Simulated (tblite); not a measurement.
# C6H24GeO6Si4: the cost of one run

Computed with tblite 0.8.0 (tight binding) and PySCF 2.14.0 (DFT, with response routines of our own); each step states its level. Atoms count from 0 throughout.

### 1 The molecule as given

41 atoms, charge 0, multiplicity 1; geometry from: UFF geometry.

Bonds of the start (Å): C0–H17 1.09, C0–H18 1.09, C0–H19 1.09, C0–O1 1.40, C10–H29 1.09, C10–H30 1.09, C10–H31 1.09, C15–H35 1.09, C15–H36 1.09, C15–H37 1.08, C16–H38 1.09, C16–H39 1.09, C16–H40 1.09, C3–H21 1.11, C3–H22 1.11, C3–H23 1.11, C7–H25 1.09, C7–H26 1.09, C7–H27 1.09, Ge12–H32 1.51, Ge12–H33 1.50, Ge12–O13 1.72, O11–Ge12 1.73, O13–Si14 1.63 and more.

### 2 GFN2-xTB relaxation, conformer 1

What the job is given:

```
{"job": {"xc": "GFN2-xTB", "basis": "xTB", "kind": "relax"}, "charge": 0, "multiplicity": 1}
C     -4.926900     2.474500     0.227700
O     -4.407100     1.517100    -0.654100
Si    -3.847300     0.031700    -0.299700
C     -3.207400    -0.627000    -1.946300
O     -2.673200     0.160500     0.830400
Si    -1.072700     0.052800     1.015000
O     -0.309000     0.823600    -0.196100
C     -0.579200     2.156000    -0.544600
O     -0.589200    -1.473400     0.989900
Si     0.198300    -2.558900     0.067700
C      1.373600    -3.490900     1.225200
O      1.007800    -1.893700    -1.164600
Ge     1.627200    -0.436700    -1.862600
O      2.497100     0.499600    -0.704500
Si     3.098900     0.336000     0.803800
C      3.838500     2.035200     1.225100
C      4.448700    -1.010200     0.790800
H     -4.283900     2.588100     1.102900
H     -4.994500     3.425700    -0.302900
H     -5.923500     2.176000     0.559300
H     -4.838300    -0.798300     0.385000
H     -2.559300     0.117500    -2.456300
H     -2.598000    -1.533000    -1.752700
H     -4.034000    -0.894200    -2.630500
H     -0.791600     0.616000     2.324900
H     -0.334600     2.824000     0.284000
H      0.038700     2.412200    -1.405900
H     -1.636500     2.275500    -0.796600
H     -0.825700    -3.378900    -0.586000
H      1.932300    -4.246400     0.681700
H      2.086400    -2.820500     1.699300
H      0.815400    -3.991500     2.010100
H      2.653500    -0.977100    -2.828700
H      0.570500     0.393900    -2.520100
H      2.029900    -0.004100     1.755900
H      3.075500     2.806500     1.250700
H      4.591600     2.341700     0.505800
H      4.309100     2.003900     2.201800
H      5.300700    -0.705500     0.187100
H      4.814400    -1.222700     1.791100
H      4.065200    -1.936200     0.369000
```

On the command line:

```console
$ OMP_NUM_THREADS=1 python ens_run.py task.json out
```

This one command runs the whole study; its stages follow in the order run.

Q: Estimate the wall time of this first job on 1 thread of Arm Neoverse V2, shared host.

About 6.4 s.
